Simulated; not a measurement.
This script for energies of removing a hydrogen of C₃H₄FN, SMILES CC(F)C#N with the Python package of the program (0.2.0) holds a mistake.

The script, `run_bde.py`:
```python
import dft

SETTINGS = {
    'basis_set': 'def2-SVP',
    'xc': 'R2SCAN0',
}


def energy(molecule, charge=0, unpaired=0):
    calc = (
        molecule.calculation()
        .basis(gaussian=SETTINGS['basis_set'])
        .functional(SETTINGS['xc'])
    )
    if charge:
        calc = calc.charge(charge)
    if unpaired:
        calc = calc.spin('collinear', total=unpaired)
    return calc.run(threads=1, pin='off').report()['free_energy_ev']

def without(molecule, index):
    rest = dft.Crystal.molecule()
    for i, site in enumerate(molecule.cartesian_sites):
        if i != index:
            rest = rest.atom(site.symbol, site.position_ang)
    return rest


def main() -> None:
    geometry_ang = [
        ('C', (-0.9635, -0.2706, 0.1367)),
        ('C', (0.3057, 0.536, -0.0583)),
        ('F', (0.5321, 1.2509, 1.0817)),
        ('C', (1.4633, -0.3293, -0.3218)),
        ('N', (2.3662, -1.0223, -0.5551)),
        ('H', (-0.8666, -0.9551, 0.9868)),
        ('H', (-1.2064, -0.8601, -0.7533)),
        ('H', (-1.8042, 0.3956, 0.3559)),
        ('H', (0.1734, 1.255, -0.8726)),
    ]
    molecule = dft.Crystal.molecule()
    for symbol, xyz in geometry_ang:
        molecule = molecule.atom(symbol, xyz)

    whole = energy(molecule, 0)
    hydrogen = energy(dft.Crystal.molecule().atom('H', (0, 0, 0)), 0, 1)
    print(f'E(molecule) = {whole:.5f} eV, E(H) = {hydrogen:.5f} eV')
    for index in [7, 8]:
        radical = energy(without(molecule, index), 0, 1)
        print(f'H{index}: homolysis {(radical + hydrogen - whole):.3f} eV')


if __name__ == '__main__':
    main()
```

```console
$ python run_bde.py
Traceback (most recent call last):
  File "run_bde.py", line 54, in <module>
    main()
    ~~~~^^
  File "run_bde.py", line 45, in main
    whole = energy(molecule, 0)
  File "run_bde.py", line 19, in energy
    return calc.run(threads=1, pin='off').report()['free_energy_ev']
           ~~~~~~~~~~~~~~~~~~~~~~~~~~~~~~~~~~~~~^^
TypeError: 'dict' object is not callable
```

Find the fault and give the corrected script.

The fault: report is a dict, not a method. The change:

```diff
--- before
+++ after
@@ -18,3 +18,3 @@
         calc = calc.spin('collinear', total=unpaired)
-    return calc.run(threads=1, pin='off').report()['free_energy_ev']
+    return calc.run(threads=1, pin='off').report['free_energy_ev']
```

With that change:

```console
$ python run_bde.py
E(molecule) = -7371.63316 eV, E(H) = -13.58464 eV
H7: homolysis 4.902 eV
H8: homolysis 4.410 eV
```

Notes:
- Total energies depend on the basis set; only differences at equal settings carry meaning.
- The geometry is a force-field or estimated start, not a minimum of this method, and the basis set is short of its limit. All parts are taken at fixed geometry, without zero-point energy.
- The whole script took 24 s on 1 thread of Arm Neoverse V2, with other jobs on the host, peak memory 0.3 GiB.
